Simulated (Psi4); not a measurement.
# GeNH3 (SMILES [NH2][GeH]): TPSS/def2-TZVP, part 2 of 2

Psi4 1.11. The steps go on from the part before.

## (3) The triplet

input.in reads:

```
memory 1.6 GB

molecule molecule1 {
  0 3
  N
  Ge 1 1.81556
  H 1 1.0075 2 121.87779
  H 1 1.00715 3 112.4737 2 -179.99527
  H 2 1.601587 1 92.63576 4 -0.0344
  symmetry c1
  no_reorient
  no_com
}

set reference uks
set puream true
set e_convergence 1e-09
set d_convergence 1e-08
set scf_type pk
set dft_radial_points 99
set dft_spherical_points 590
set maxiter 200

result, w = energy("tpss/def2-TZVP", return_wfn=True)
oeprop(w, "WIBERG_LOWDIN_INDICES", "DIPOLE", "QUADRUPOLE")
print_variables()
```

Command:

```
psi4 -n 1 input.in input.out
```

input.out:

```text
Psi4 1.11 release

   => Loading Basis Set <=

    Name: DEF2-TZVP
    Role: ORBITAL
    Keyword: BASIS

         ---------------------------------------------------------
                                   SCF
                              UKS Reference
                        1 Threads,   1525 MiB Core
         ---------------------------------------------------------

  ==> Geometry <==

    Molecular point group: c1
    Full point group: C1

    Geometry (in Angstrom), charge = 0, multiplicity = 3:

       Center              X                  Y                   Z               Mass
    ------------   -----------------  -----------------  -----------------  -----------------
         N            0.000008128658     0.017317569322    -1.484198975959    14.003074004430
         GE           0.000008128658     0.017317569322     0.331361024041    73.921177761000
         H            0.000008128658     0.872862859242    -2.016268996630     1.007825032230
         H            0.000084958604    -0.801100183312    -2.071177253897     1.007825032230
         H           -0.000802244224    -1.582574847032     0.405012350957     1.007825032230

  Running in c1 symmetry.

  Rotational constants: A =      4.26296  B =      0.35445  C =      0.32724 [cm^-1]
  Rotational constants: A = 127800.46359  B =  10626.20273  C =   9810.49162 [MHz]
  Nuclear repulsion =   98.834781575710707

  Charge       = 0
  Multiplicity = 3
  Electrons    = 42
  Nalpha       = 22
  Nbeta        = 20

  ==> Algorithm <==

  SCF Algorithm Type is PK.
  DIIS enabled.
  MOM disabled.
  Fractional occupation disabled.
  Guess Type is SAD.
  Energy threshold   = 1.00e-09
  Density threshold  = 1.00e-08
  Integral threshold = 1.00e-12

  ==> Primary Basis <==

  Basis Set: DEF2-TZVP
    Blend: DEF2-TZVP
    Number of shells: 39
    Number of basis functions: 97
    Number of Cartesian functions: 109
    Spherical Harmonics?: true
    Max angular momentum: 3

  ==> DFT Potential <==

   => LibXC <=

    Version 7.1.2

   => Composite Functional: TPSS <=

    TPSS Meta-GGA XC Functional

    Deriv               =              1
    GGA                 =           TRUE
    Meta                =           TRUE

    Exchange Hybrid     =          FALSE
    MP2 Hybrid          =          FALSE

   => Exchange Functionals <=

    1.0000   XC_MGGA_X_TPSS

   => Correlation Functionals <=

    1.0000   XC_MGGA_C_TPSS

   => LibXC Density Thresholds  <==

    XC_MGGA_C_TPSS:  1.00E-15
    XC_MGGA_X_TPSS:  1.00E-15

   => Molecular Quadrature <=

    Radial Scheme          =       TREUTLER
    Pruning Scheme         =           NONE
    Nuclear Scheme         =       TREUTLER

    Blocking Scheme        =         OCTREE
    BS radius alpha        =              1
    Pruning alpha          =              1
    Radial Points          =             99
    Spherical Points       =            590
    Total Points           =         277689
    Total Blocks           =           2052
    Max Points             =            256
    Max Functions          =             96
    Weights Tolerance      =       1.00E-15

  ==> Integral Setup <==

  Using in-core PK algorithm.
   Calculation information:
      Number of atoms:                   5
      Number of AO shells:              39
      Number of primitives:             76
      Number of atomic orbitals:       109
      Number of basis functions:        97

      Integral cutoff                 1.00e-12
      Number of threads:                 1

  Performing in-core PK
  Using 22595762 doubles for integral storage.
  We computed 292687 shell quartets total.
  Whereas there are 304590 unique shell quartets.

  ==> DiskJK: Disk-Based J/K Matrices <==

    J tasked:                  Yes
    K tasked:                   No
    wK tasked:                  No
    Memory [MiB]:              675
    Schwarz Cutoff:          1E-12

  Cached 25.0% of DFT collocation blocks in 0.404 [GiB].

  Minimum eigenvalue in the overlap matrix is 2.6200258442E-03.
  Reciprocal condition number of the overlap matrix is 4.3796916759E-04.
    Using symmetric orthogonalization.

  ==> Pre-Iterations <==

  SCF Guess: Superposition of Atomic Densities via on-the-fly atomic UHF (no occupation information).

   -------------------------
    Irrep   Nso     Nmo
   -------------------------
     A         97      97
   -------------------------
    Total      97      97
   -------------------------

  ==> Iterations <==

                        Total Energy        Delta E     RMS |[F,P]|

   @UKS iter SAD: -2130.20960976699644   -2.13021e+03   0.00000e+00
   @UKS iter   1: -2131.65458180714813   -1.44497e+00   3.28338e-02 DIIS/ADIIS
   @UKS iter   2: -2117.74815774659555    1.39064e+01   1.03659e-01 ADIIS
   @UKS iter   3: -2132.34355027217089   -1.45954e+01   2.40912e-02 DIIS/ADIIS
   @UKS iter   4: -2133.14696001502944   -8.03410e-01   8.53715e-03 DIIS/ADIIS
   @UKS iter   5: -2133.45259283213181   -3.05633e-01   1.10990e-03 DIIS/ADIIS
   @UKS iter   6: -2133.45798349892766   -5.39067e-03   4.11136e-04 DIIS/ADIIS
   @UKS iter   7: -2133.45934014496925   -1.35665e-03   1.44884e-04 DIIS/ADIIS
   @UKS iter   8: -2133.45945439880461   -1.14254e-04   5.59319e-05 DIIS
   @UKS iter   9: -2133.45947960350850   -2.52047e-05   2.16990e-05 DIIS
   @UKS iter  10: -2133.45948307002027   -3.46651e-06   5.14549e-06 DIIS
   @UKS iter  11: -2133.45948324933897   -1.79319e-07   1.41425e-06 DIIS
   @UKS iter  12: -2133.45948327172573   -2.23868e-08   3.37956e-07 DIIS
   @UKS iter  13: -2133.45948327355381   -1.82808e-09   1.36657e-07 DIIS
   @UKS iter  14: -2133.45948327372616   -1.72349e-10   2.88613e-08 DIIS
   @UKS iter  15: -2133.45948327373389   -7.73070e-12   1.31029e-08 DIIS
   @UKS iter  16: -2133.45948327373344    4.54747e-13   5.38725e-09 DIIS
  Energy and wave function converged.

  ==> Post-Iterations <==

   Electrons on quadrature grid:
      Nalpha   =   22.0000003871 ; deviation = 3.871e-07
      Nbeta    =   20.0000002800 ; deviation = 2.800e-07
      Ntotal   =   42.0000006672 ; deviation = 6.672e-07

   @Spin Contamination Metric:   3.846902982E-03
   @S^2 Expected:                2.000000000E+00
   @S^2 Observed:                2.003846903E+00
   @S   Expected:                1.000000000E+00
   @S   Observed:                1.000000000E+00

    Orbital Energies [Eh]
    ---------------------

    Alpha Occupied:

       1A   -397.717341     2A    -49.291964     3A    -43.830458
       4A    -43.829574     5A    -43.829148     6A    -14.085188
       7A     -6.029825     8A     -4.219421     9A     -4.216673
      10A     -4.215731    11A     -1.097399    12A     -1.094366
      13A     -1.092815    14A     -1.091993    15A     -1.090453
      16A     -0.784217    17A     -0.493318    18A     -0.450739
      19A     -0.335298    20A     -0.265984    21A     -0.248660
      22A     -0.117065

    Alpha Virtual:

      23A     -0.024956    24A      0.032138    25A      0.068248
      26A      0.083805    27A      0.149152    28A      0.155963
      29A      0.182424    30A      0.233530    31A      0.234869
      32A      0.286700    33A      0.294131    34A      0.311883
      35A      0.378683    36A      0.381406    37A      0.400711
      38A      0.406307    39A      0.463753    40A      0.480123
      41A      0.584150    42A      0.591387    43A      0.829509
      44A      0.835238    45A      0.845170    46A      0.846348
      47A      0.886455    48A      0.928285    49A      0.931272
      50A      1.006337    51A      1.009575    52A      1.098339
      53A      1.122690    54A      1.192284    55A      1.254367
      56A      1.279056    57A      1.394608    58A      1.477566
      59A      1.481655    60A      1.686566    61A      1.765458
      62A      1.781357    63A      1.860268    64A      1.899763
      65A      1.998332    66A      2.150783    67A      2.155125
      68A      2.299957    69A      2.357724    70A      2.381947
      71A      2.432977    72A      2.521617    73A      2.581746
      74A      2.609753    75A      2.635416    76A      2.715095
      77A      2.771134    78A      2.835746    79A      3.127550
      80A      3.279751    81A      3.611759    82A      3.933667
      83A      4.049830    84A      4.142851    85A      4.257130
      86A      4.285531    87A      4.444656    88A      4.461181
      89A      4.561715    90A      4.709415    91A      4.745162
      92A      4.907707    93A      4.982949    94A      5.348799
      95A      5.738822    96A      5.831973    97A     31.647061

    Beta Occupied:

       1A   -397.715272     2A    -49.291626     3A    -43.829127
       4A    -43.828427     5A    -43.827802     6A    -14.080401
       7A     -6.027280     8A     -4.216656     9A     -4.214987
      10A     -4.211271    11A     -1.093037    12A     -1.089622
      13A     -1.085452    14A     -1.084831    15A     -1.084435
      16A     -0.774378    17A     -0.462044    18A     -0.445195
      19A     -0.310129    20A     -0.225045

    Beta Virtual:

      21A     -0.190063    22A     -0.052905    23A      0.000309
      24A      0.058982    25A      0.085486    26A      0.089052
      27A      0.181184    28A      0.191580    29A      0.201017
      30A      0.262399    31A      0.264638    32A      0.305434
      33A      0.322030    34A      0.324265    35A      0.397521
      36A      0.408434    37A      0.418572    38A      0.426061
      39A      0.470358    40A      0.493149    41A      0.600843
      42A      0.605109    43A      0.852506    44A      0.859132
      45A      0.871033    46A      0.885196    47A      0.927126
      48A      0.981672    49A      0.996588    50A      1.049129
      51A      1.055494    52A      1.131346    53A      1.173495
      54A      1.229899    55A      1.269476    56A      1.316249
      57A      1.409733    58A      1.492139    59A      1.507599
      60A      1.691807    61A      1.806923    62A      1.814383
      63A      1.882318    64A      1.911284    65A      2.008189
      66A      2.172050    67A      2.186776    68A      2.318568
      69A      2.371135    70A      2.392918    71A      2.467328
      72A      2.535851    73A      2.602133    74A      2.621938
      75A      2.652697    76A      2.737501    77A      2.786333
      78A      2.867458    79A      3.139451    80A      3.294292
      81A      3.630973    82A      3.955210    83A      4.065252
      84A      4.157301    85A      4.274170    86A      4.300876
      87A      4.459159    88A      4.474895    89A      4.577217
      90A      4.728387    91A      4.766160    92A      4.919587
      93A      4.995649    94A      5.367401    95A      5.757356
      96A      5.847227    97A     31.653391

    Final Occupation by Irrep:
              A
    DOCC [    20 ]
    SOCC [     2 ]
    NA   [    22 ]
    NB   [    20 ]

  @UKS Final Energy: -2133.45948327373344

   => Energetics <=

    Nuclear Repulsion Energy =             98.8347815757107071
    One-Electron Energy =               -3167.2599956030780959
    Two-Electron Energy =                1021.9865047625223724
    DFT Exchange-Correlation Energy =     -87.0207740088885373
    Empirical Dispersion Energy =           0.0000000000000000
    VV10 Nonlocal Energy =                  0.0000000000000000
    Total Energy =                      -2133.4594832737334400

  UHF NO Occupations:
  HONO-2 :   20  A 1.9989633
  HONO-1 :   21  A 1.0000000
  HONO-0 :   22  A 1.0000000
  LUNO+0 :   23  A 0.0010367
  LUNO+1 :   24  A 0.0004248
  LUNO+2 :   25  A 0.0002512
  LUNO+3 :   26  A 0.0000765

Computation Completed

Properties will be evaluated at   0.000000,   0.000000,   0.000000 [a0]

Properties computed using the SCF density matrix

 Multipole Moments:

 ------------------------------------------------------------------------------------
     Multipole            Electronic (a.u.)      Nuclear  (a.u.)        Total (a.u.)
 ------------------------------------------------------------------------------------

 L = 1.  Multiply by 2.5417464519 to convert [e a0] to [Debye]
 Dipole X            :          0.0006899           -0.0007410           -0.0000511
 Dipole Y            :          1.7281789           -1.5787282            0.1494508
 Dipole Z            :          6.1597029           -6.5540879           -0.3943850
 Magnitude           :                                                    0.4217524

 ------------------------------------------------------------------------------------

	total time  =         42 seconds =       0.70 minutes

Properties will be evaluated at   0.000000,   0.000000,   0.000000 [a0]
OEProp: No title given, name of density matrix used for the following properties is 'SCF alpha density'

 Multipole Moments:

 ------------------------------------------------------------------------------------
     Multipole            Electronic (a.u.)      Nuclear  (a.u.)        Total (a.u.)
 ------------------------------------------------------------------------------------

 L = 1.  Multiply by 2.5417464519 to convert [e a0] to [Debye]
 Dipole X            :          0.0006899           -0.0007410           -0.0000511
 Dipole Y            :          1.7281789           -1.5787282            0.1494508
 Dipole Z            :          6.1597029           -6.5540879           -0.3943850
 Magnitude           :                                                    0.4217524

 L = 2.  Multiply by 1.3450342976 to convert [e a0^2] to [Debye ang]
 Quadrupole XX       :        -21.3770970            0.0000023          -21.3770946
 Quadrupole XY       :         -0.0036819            0.0043358            0.0006539
 Quadrupole XZ       :          0.0014032           -0.0018410           -0.0004378
 Quadrupole YY       :        -30.4672143           13.9981822          -16.4690320
 Quadrupole YZ       :          2.9159044           -2.6353011            0.2806033
 Quadrupole ZZ       :       -113.9246328           98.0353043          -15.8893285
 Traceless XX        :         33.8792177          -37.3444939           -3.4652762
 Traceless YY        :         24.7891004          -23.3463141            1.4427863
 Traceless ZZ        :        -58.6683181           60.6908080            2.0224899

 ------------------------------------------------------------------------------------

  Wiberg Bond Indices using Orthogonal Lowdin Orbitals:

  Total Bond Index:
  Irrep: 1 Size: 5 x 5

                 1                   2                   3                   4                   5

    1     0.00000000000000     1.65622517733075     0.98598667374060     0.96980082276426     0.05949812153030
    2     1.65622517733075     0.00000000000000     0.09157919430113     0.10078351358617     0.95800685759706
    3     0.98598667374060     0.09157919430113     0.00000000000000     0.03769876284063     0.00980740404322
    4     0.96980082276426     0.10078351358617     0.03769876284063     0.00000000000000     0.00877590272433
    5     0.05949812153030     0.95800685759706     0.00980740404322     0.00877590272433     0.00000000000000

  Alpha Contribution:
  Irrep: 1 Size: 5 x 5

                 1                   2                   3                   4                   5

    1     0.00000000000000     0.79342399851802     0.49794244629969     0.49850521651369     0.02476548713872
    2     0.79342399851802     0.00000000000000     0.04681327971119     0.04769067361449     0.50485463615493
    3     0.49794244629969     0.04681327971119     0.00000000000000     0.01945977529698     0.00450367584121
    4     0.49850521651369     0.04769067361449     0.01945977529698     0.00000000000000     0.00292652383971
    5     0.02476548713872     0.50485463615493     0.00450367584121     0.00292652383971     0.00000000000000

  Beta Contribution:
  Irrep: 1 Size: 5 x 5

                 1                   2                   3                   4                   5

    1     0.00000000000000     0.86280117881274     0.48804422744091     0.47129560625057     0.03473263439158
    2     0.86280117881274     0.00000000000000     0.04476591458994     0.05309283997168     0.45315222144213
    3     0.48804422744091     0.04476591458994     0.00000000000000     0.01823898754366     0.00530372820201
    4     0.47129560625057     0.05309283997168     0.01823898754366     0.00000000000000     0.00584937888462
    5     0.03473263439158     0.45315222144213     0.00530372820201     0.00584937888462     0.00000000000000

  Atomic Valences:

 #  #
 Irrep: 1
      1:    3.671510795365919
      2:    2.806594742815112
      3:    1.125072034925581
      4:    1.117059001915397
      5:    1.036088285894914

  Variable Map:
  ----------------------------------------------------------------------------
  "CURRENT ENERGY"              =>   -2133.459483273733
  "CURRENT REFERENCE ENERGY"    =>   -2133.459483273733
  "DD SOLVATION ENERGY"         =>       0.000000000000
  "DFT FUNCTIONAL TOTAL ENERGY" =>   -2133.459483273733
  "DFT TOTAL ENERGY"            =>   -2133.459483273733
  "DFT VV10 ENERGY"             =>       0.000000000000
  "DFT XC ENERGY"               =>     -87.020774008889
  "GRID ELECTRONS ALPHA"        =>      22.000000387137
  "GRID ELECTRONS BETA"         =>      20.000000280014
  "GRID ELECTRONS TOTAL"        =>      42.000000667151
  "NUCLEAR REPULSION ENERGY"    =>      98.834781575711
  "ONE-ELECTRON ENERGY"         =>   -3167.259995603078
  "PCM POLARIZATION ENERGY"     =>       0.000000000000
  "PE ENERGY"                   =>       0.000000000000
  "SCF ITERATION ENERGY"        =>   -2133.459483273733
  "SCF ITERATIONS"              =>      16.000000000000
  "SCF TOTAL ENERGY"            =>   -2133.459483273733
  "TWO-ELECTRON ENERGY"         =>    1021.986504762522
  "XC GRID RADIAL POINTS"       =>      99.000000000000
  "XC GRID SPHERICAL POINTS"    =>     590.000000000000
  "XC GRID TOTAL POINTS"        =>  277689.000000000000

  Array Variable Map:
  ----------------------------------------------------------------------------
  "CURRENT DIPOLE"              =>      -0.000051134643 ... -0.394385036261 1 by 3
  "DIPOLE"                      =>      -0.000051134643 ... -0.394385036261 1 by 3
  "QUADRUPOLE"                  =>     -21.377094624692 ... -15.889328504379 1 by 6
  "SCF DIPOLE"                  =>      -0.000051134643 ... -0.394385036261 1 by 3
  "SCF TOTAL ENERGIES"          =>   -2130.209609766996 ... -2133.459483273733 1 by 17

    Psi4 run time: 0:00:42.61
```

Run time: 44 s. Hardware: 1 thread of Intel Xeon 6975P-C (Granite Rapids), shared host; peak memory 0.84 GiB.

## (4) What came out

This closing draws on all 2 parts.

Level: TPSS/def2-TZVP.

| quantity | value |
| --- | --- |
| singlet: total energy | -2133.55502 Eh |
| singlet: dipole moment | 1.68 D |
| singlet: HOMO energy | -5.61 eV |
| singlet: LUMO energy | -2.33 eV |
| singlet: HOMO–LUMO gap | 3.28 eV |
| triplet: total energy | -2133.45948 Eh |
| triplet: dipole moment | 1.07 D |
| triplet: HOMO energy (highest over α and β) | -3.19 eV |
| triplet: ⟨S²⟩ | 2.004 |
| vertical energy of the triplet above the singlet | 2.600 eV |

In words: At this shape the triplet lies 2.60 eV (251 kJ/mol) above the singlet.
